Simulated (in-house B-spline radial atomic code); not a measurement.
# Mn¹⁵⁺: excited configurations

How much energy does it take to promote electrons of Mn¹⁵⁺ to other shells? Each configuration is solved by itself and compared with the reference.

Program: in-house B-spline radial atomic code version 1. Level of theory: Dirac-Hartree-Fock, average of configuration, Fermi nucleus, basis-set limit. These are calculated values, not measurements, unless marked.

**1. What is computed**

```
element       : manganese (Z = 25)
charge        : +15
electrons     : 10
configuration : [He] 2s2 2p6
Hamiltonian   : Dirac-Coulomb
nucleus       : Fermi, rms radius 3.706 fm
```

Outer shells as boxes (Hund's rule):

[He] 2s2 2p6
```
[He] core
2s [↑↓]
2p [↑↓][↑↓][↑↓]
```

Settings, as recorded:

```ini
Z = 25
electrons = 10.0
configuration = [He] 2s2 2p6
hamiltonian = dirac
method = hf
spin_polarised = False
nucleus = fermi
rms_radius = 3.7057
mass_number = 55
atomic_mass = 54.93804304
speed_of_light = 137.035999084
```

This reference run was done before. Its total energy is -1053.869124 hartree, and its levels are (the highest eight at most):

| orbital | occupation | energy (eV) | <r> (bohr) |
| --- | --- | --- | --- |
| 1s1/2 | 2 | -7089.33 | 0.06081 |
| 2s1/2 | 2 | -1260.80 | 0.2735 |
| 2p1/2 | 2 | -1146.09 | 0.2400 |
| 2p3/2 | 4 | -1135.12 | 0.2427 |

**2. Configuration [He] 2s2 2p5 5s1**

The settings differ from step 1 so:

```diff
@@ -2,3 +2,3 @@
 electrons = 10.0
-configuration = [He] 2s2 2p6
+configuration = [He] 2s2 2p5 5s1
 hamiltonian = dirac
```

From the run's result record (rounded, not every field):

```text
status: converged
iterations: 8
energy [hartree]: {"total": -1017.90840074, "kinetic": 1032.78999621, "nuclear": -2213.19551715, "coulomb": 196.297020772, "exact_exchange": -33.7999005673}
breit [hartree]: {"gaunt": 0.3907613, "retardation": -0.03023671, "frequency_dependence": -0.0007897223}
qed [hartree]: {"self_energy": 0.2954041, "uehling": -0.02448891, "wichmann_kroll": 0.0001386369}
recoil [hartree]: 0.008402511
total_with_corrections [hartree]: -1017.26920949
orbitals [hartree, bohr; first row names the columns]:
  - ["name", "occ", "eps", "<r>"]
  - ["1s1/2", 2.0, -264.38923, 0.060745]
  - ["2s1/2", 2.0, -48.719677, 0.2699]
  - ["2p1/2", 1.6667, -44.961251, 0.23533]
  - ["2p3/2", 3.3333, -44.544689, 0.23793]
  - ["5s1/2", 1.0, -5.7757518, 2.0812]
sum_r [bohr^k]: {"-1": 88.52795, "1": 3.927775, "2": 5.371676}
energy_minus_base [hartree]: 35.9607232
energy_minus_base_with_corrections [hartree]: 35.9384858
```

It took 0.56 s on 1 thread, shared host.

energy_minus_base is the energy less that of the reference run.

Radial density 4πr²n(r) and radial functions P(r) = rR(r):

| r (bohr) | 4πr²n | 2p3/2 | 5s1/2 |
| --- | --- | --- | --- |
| 0.00458 | 2.396 | 0.0099 | 0.0650 |
| 0.00676 | 4.620 | 0.0210 | 0.0900 |
| 0.00996 | 8.439 | 0.0437 | 0.1210 |
| 0.0147 | 14.33 | 0.0894 | 0.1556 |
| 0.0216 | 21.69 | 0.1769 | 0.1857 |
| 0.0319 | 28.15 | 0.3397 | 0.1959 |
| 0.0470 | 29.35 | 0.6139 | 0.1594 |
| 0.0693 | 24.23 | 1.0251 | 0.0483 |
| 0.102 | 20.44 | 1.5236 | -0.1351 |
| 0.151 | 25.19 | 1.9307 | -0.3069 |
| 0.222 | 27.18 | 1.9360 | -0.2701 |
| 0.327 | 15.17 | 1.4013 | 0.0983 |
| 0.482 | 3.322 | 0.6324 | 0.4597 |
| 0.710 | 0.1580 | 0.1432 | 0.0726 |
| 1.05 | 0.3606 | 0.0113 | -0.5998 |
| 1.54 | 0.02290 | 0.0002 | 0.1511 |
| 2.27 | 0.7818 | 0.0000 | 0.8842 |
| 3.35 | 0.07510 | 0.0000 | 0.2740 |
| 4.94 | 0.0001185 | 0.0000 | 0.0109 |
| 7.28 | 7.527e-10 | 0.0000 | 0.0000 |

On the record's full grid the radial density has clear maxima near r = 0.039, 0.18, 1.1, 2.3 bohr.

X-ray form factor of the spherical density:

```csv
sinθ/λ (1/Å),f (electrons)
0,10.000
0.1,9.651
0.2,9.020
0.3,8.639
0.4,8.446
0.6,7.778
0.8,6.940
1,6.096
1.4,4.431
1.8,3.176
2.5,1.942
4,1.182
6,0.774
```

**3. [He] 2s2 2p5 6p1**

The settings differ from step 2 so:

```diff
@@ -2,3 +2,3 @@
 electrons = 10.0
-configuration = [He] 2s2 2p5 5s1
+configuration = [He] 2s2 2p5 6p1
 hamiltonian = dirac
```

Results of the run:

```text
status: converged
iterations: 7
energy [hartree]: {"total": -1015.92501265, "kinetic": 1030.76687271, "nuclear": -2207.51815251, "coulomb": 194.599489013, "exact_exchange": -33.77322186}
breit [hartree]: {"gaunt": 0.3905744, "retardation": -0.03026943, "frequency_dependence": -0.0007951216}
qed [hartree]: {"self_energy": 0.2948354, "uehling": -0.02444469, "wichmann_kroll": 0.0001383876}
recoil [hartree]: 0.008374739
total_with_corrections [hartree]: -1015.28659895
orbitals [hartree, bohr; first row names the columns]:
  - ["name", "occ", "eps", "<r>"]
  - ["1s1/2", 2.0, -264.5832, 0.060745]
  - ["2s1/2", 2.0, -48.897431, 0.26992]
  - ["2p1/2", 1.6667, -45.146816, 0.23528]
  - ["2p3/2", 3.3333, -44.730132, 0.23789]
  - ["6p1/2", 0.33333, -3.7987858, 3.0998]
  - ["6p3/2", 0.66667, -3.7891177, 3.1079]
sum_r [bohr^k]: {"-1": 88.30086, "1": 4.951649, "2": 11.33145}
energy_minus_base [hartree]: 37.9441113
energy_minus_base_with_corrections [hartree]: 37.9210963
```

Wall time 0.53 s (1 thread, shared host).

**4. Run with [He] 2s1 2p6 5g1**

The settings differ from step 3 so:

```diff
@@ -2,3 +2,3 @@
 electrons = 10.0
-configuration = [He] 2s2 2p5 6p1
+configuration = [He] 2s1 2p6 5g1
 hamiltonian = dirac
```

Results of the run:

```text
status: converged
iterations: 8
energy [hartree]: {"total": -1012.73700957, "kinetic": 1026.83638499, "nuclear": -2205.31273799, "coulomb": 199.133223884, "exact_exchange": -33.393880451}
breit [hartree]: {"gaunt": 0.3985764, "retardation": -0.03323514, "frequency_dependence": -0.000984175}
qed [hartree]: {"self_energy": 0.2810019, "uehling": -0.02333966, "wichmann_kroll": 0.0001321539}
recoil [hartree]: 0.008021314
total_with_corrections [hartree]: -1012.10683676
orbitals [hartree, bohr; first row names the columns]:
  - ["name", "occ", "eps", "<r>"]
  - ["1s1/2", 2.0, -263.88046, 0.06082]
  - ["2s1/2", 1.0, -48.870448, 0.2699]
  - ["2p1/2", 2.0, -44.485686, 0.23615]
  - ["2p3/2", 4.0, -44.068402, 0.23879]
  - ["5g7/2", 0.44444, -5.1217027, 1.7176]
  - ["5g9/2", 0.55556, -5.1210052, 1.718]
sum_r [bohr^k]: {"-1": 88.21264, "1": 3.536844, "2": 3.729025}
energy_minus_base [hartree]: 41.1321144
energy_minus_base_with_corrections [hartree]: 41.1008585
```

Wall time 0.89 s (1 thread, shared host).

**5. Configuration [He] 2s2 2p5 4s1**

The settings differ from step 4 so:

```diff
@@ -2,3 +2,3 @@
 electrons = 10.0
-configuration = [He] 2s1 2p6 5g1
+configuration = [He] 2s2 2p5 4s1
 hamiltonian = dirac
```

Results of the run:

```text
status: converged
iterations: 8
energy [hartree]: {"total": -1021.45780061, "kinetic": 1036.3920555, "nuclear": -2223.42246753, "coulomb": 199.429308356, "exact_exchange": -33.8566969383}
breit [hartree]: {"gaunt": 0.391669, "retardation": -0.03034223, "frequency_dependence": -0.0007874366}
qed [hartree]: {"self_energy": 0.2959874, "uehling": -0.02453345, "wichmann_kroll": 0.0001388883}
recoil [hartree]: 0.008436299
total_with_corrections [hartree]: -1020.81723219
orbitals [hartree, bohr; first row names the columns]:
  - ["name", "occ", "eps", "<r>"]
  - ["1s1/2", 2.0, -264.01927, 0.060746]
  - ["2s1/2", 2.0, -48.394778, 0.26995]
  - ["2p1/2", 1.6667, -44.623774, 0.23545]
  - ["2p3/2", 3.3333, -44.207643, 0.23805]
  - ["4s1/2", 1.0, -9.3253193, 1.2915]
sum_r [bohr^k]: {"-1": 88.93703, "1": 3.138825, "2": 2.398195}
energy_minus_base [hartree]: 32.4113233
energy_minus_base_with_corrections [hartree]: 32.3904631
```

Wall time 0.41 s (1 thread, shared host).

**6. Run with [He] 2s2 2p5 6f1**

The settings differ from step 5 so:

```diff
@@ -2,3 +2,3 @@
 electrons = 10.0
-configuration = [He] 2s2 2p5 4s1
+configuration = [He] 2s2 2p5 6f1
 hamiltonian = dirac
```

Results of the run:

```text
status: converged
iterations: 8
energy [hartree]: {"total": -1015.69756072, "kinetic": 1030.52829723, "nuclear": -2207.09332522, "coulomb": 194.621862539, "exact_exchange": -33.7543952651}
breit [hartree]: {"gaunt": 0.3899177, "retardation": -0.03013773, "frequency_dependence": -0.0007918}
qed [hartree]: {"self_energy": 0.2948462, "uehling": -0.02444629, "wichmann_kroll": 0.0001383964}
recoil [hartree]: 0.00838163
total_with_corrections [hartree]: -1015.05965257
orbitals [hartree, bohr; first row names the columns]:
  - ["name", "occ", "eps", "<r>"]
  - ["1s1/2", 2.0, -264.59598, 0.060744]
  - ["2s1/2", 2.0, -48.886107, 0.26986]
  - ["2p1/2", 1.6667, -45.138164, 0.23524]
  - ["2p3/2", 3.3333, -44.721235, 0.23784]
  - ["6f5/2", 0.42857, -3.5652561, 2.9887]
  - ["6f7/2", 0.57143, -3.5645724, 2.9894]
sum_r [bohr^k]: {"-1": 88.28387, "1": 4.83524, "2": 10.65109}
energy_minus_base [hartree]: 38.1715632
energy_minus_base_with_corrections [hartree]: 38.1480427
```

Run time: 0.91 s. Hardware: 1 thread, shared host.

**7. The excitation energies**

| net move | configuration | energy above the reference (eV) | with Breit, QED, recoil (eV) | largest <r> (bohr) |
| --- | --- | --- | --- | --- |
| 2p → 4s | [He] 2s2 2p5 4s1 | 881.96 | 881.39 | 1.29 |
| 2p → 5s | [He] 2s2 2p5 5s1 | 978.54 | 977.94 | 2.08 |
| 2p → 6p | [He] 2s2 2p5 6p1 | 1032.51 | 1031.89 | 3.11 |
| 2p → 6f | [He] 2s2 2p5 6f1 | 1038.70 | 1038.06 | 2.99 |
| 2s → 5g | [He] 2s1 2p6 5g1 | 1119.26 | 1118.41 | 1.72 |

Quantum defects of the promoted electron, δ = n − ζ/√(−2ε) with ζ = 16 and ε its orbital energy in hartree:

| promotion | δ |
| --- | --- |
| 2p → 4s | 0.295 |
| 2p → 5s | 0.292 |
| 2p → 6p | 0.190 |
| 2p → 6f | 0.008 |
| 2s → 5g | 0.001 |

What this shows: The energies run from 881.96 eV (2p → 4s) to 1119.26 eV (2s → 5g). Two partly filled shells share a symmetry and can mix in the average, which may lower the energy, for: 2p → 6p. These are averages over configurations, without correlation, not spectroscopic levels.
